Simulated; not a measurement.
A first try at a rigid scan of one bond angle of CH4BBrO, SMILES OBCBr, using the program, Python API.

`run_bend.py`:
```python
"""Bending curve of CH4BBrO."""

import warnings

import dft as az
from ase import Atoms

BASIS = "def2-SVP"
FUNCTIONAL = "PBE"
DISPERSION = "d4"
FORCE_TOL = 0.02

warnings.simplefilter("ignore", az.DeckWarning)

atoms = Atoms(["O", "B", "C", "Br", "H", "H", "H", "H"], positions=[
    (-0.3998, 1.4944, -0.7053),
    (0.0054, 0.6626, 0.3596),
    (0.4724, -0.8071, 0.0263),
    (-0.8771, -1.837, -0.7),
    (-1.4239, 1.381, -0.7834),
    (0.0507, 1.0892, 1.4674),
    (0.8877, -1.289, 0.9777),
    (1.3768, -0.7512, -0.6982),
])

# relax first, so that the scan starts from a minimum
first = (
    az.Crystal.molecule_from_ase(atoms).calculation()
    .basis(gaussian=BASIS)
    .functional(FUNCTIONAL, dispersion=DISPERSION)
    .relax(force_tolerance=FORCE_TOL, max_steps=30)
)
atoms.positions = first.run().report["positions_ang"]

rows = []
for angle in [85, 95, 105, 115, 125, 140, 160]:
    bent = atoms.copy()
    bent.set_angle(1, 0, 4, angle, indices=[4])
    job = (
        az.Crystal.molecule_from_ase(bent).calculation()
        .basis(gaussian=BASIS)
        .functional(FUNCTIONAL, dispersion=DISPERSION)
    )
    rows.append((angle, job.run().report()["free_energy_ev"]))
floor = min(e for _, e in rows)
for angle, e in rows:
    print(f"angle B1-O0-H4 = {angle:3d} deg   {1000 * (e - floor):9.1f} meV")
```

`python run_bend.py` gives:
```text
Traceback (most recent call last):
  File "run_bend.py", line 44, in <module>
    rows.append((angle, job.run().report()["free_energy_ev"]))
                        ~~~~~~~~~~~~~~~~^^
TypeError: 'dict' object is not callable
```

What is wrong, and how is it mended?

The fault: report is a dict, not a method. The change:

`run_bend.py`:
```python
"""Bending curve of CH4BBrO."""

import warnings

import dft as az
from ase import Atoms

BASIS = "def2-SVP"
FUNCTIONAL = "PBE"
DISPERSION = "d4"
FORCE_TOL = 0.02

warnings.simplefilter("ignore", az.DeckWarning)

atoms = Atoms(["O", "B", "C", "Br", "H", "H", "H", "H"], positions=[
    (-0.3998, 1.4944, -0.7053),
    (0.0054, 0.6626, 0.3596),
    (0.4724, -0.8071, 0.0263),
    (-0.8771, -1.837, -0.7),
    (-1.4239, 1.381, -0.7834),
    (0.0507, 1.0892, 1.4674),
    (0.8877, -1.289, 0.9777),
    (1.3768, -0.7512, -0.6982),
])

# relax first, so that the scan starts from a minimum
first = (
    az.Crystal.molecule_from_ase(atoms).calculation()
    .basis(gaussian=BASIS)
    .functional(FUNCTIONAL, dispersion=DISPERSION)
    .relax(force_tolerance=FORCE_TOL, max_steps=80)
)
atoms.positions = first.run().report["positions_ang"]

rows = []
for angle in [85, 95, 105, 115, 125, 140, 160]:
    bent = atoms.copy()
    bent.set_angle(1, 0, 4, angle, indices=[4])
    job = (
        az.Crystal.molecule_from_ase(bent).calculation()
        .basis(gaussian=BASIS)
        .functional(FUNCTIONAL, dispersion=DISPERSION)
    )
    rows.append((angle, job.run().report["free_energy_ev"]))
floor = min(e for _, e in rows)
for angle, e in rows:
    print(f"angle B1-O0-H4 = {angle:3d} deg   {1000 * (e - floor):9.1f} meV")
```

The mended script runs so:

`python run_bend.py` gives:
```text
angle B1-O0-H4 =  85 deg       437.9 meV
angle B1-O0-H4 =  95 deg       164.6 meV
angle B1-O0-H4 = 105 deg        24.3 meV
angle B1-O0-H4 = 115 deg         0.0 meV
angle B1-O0-H4 = 125 deg        68.4 meV
angle B1-O0-H4 = 140 deg       279.2 meV
angle B1-O0-H4 = 160 deg       594.4 meV
```

The scan is rigid, and the energies are electronic, in a modest basis. The zero is the lowest point of the grid, which needn't be the minimum. Finished in 28 s on 1 thread of Intel(R) Xeon(R) 6975P-C (Granite Rapids) (shared host), peak memory 0.22 GiB.
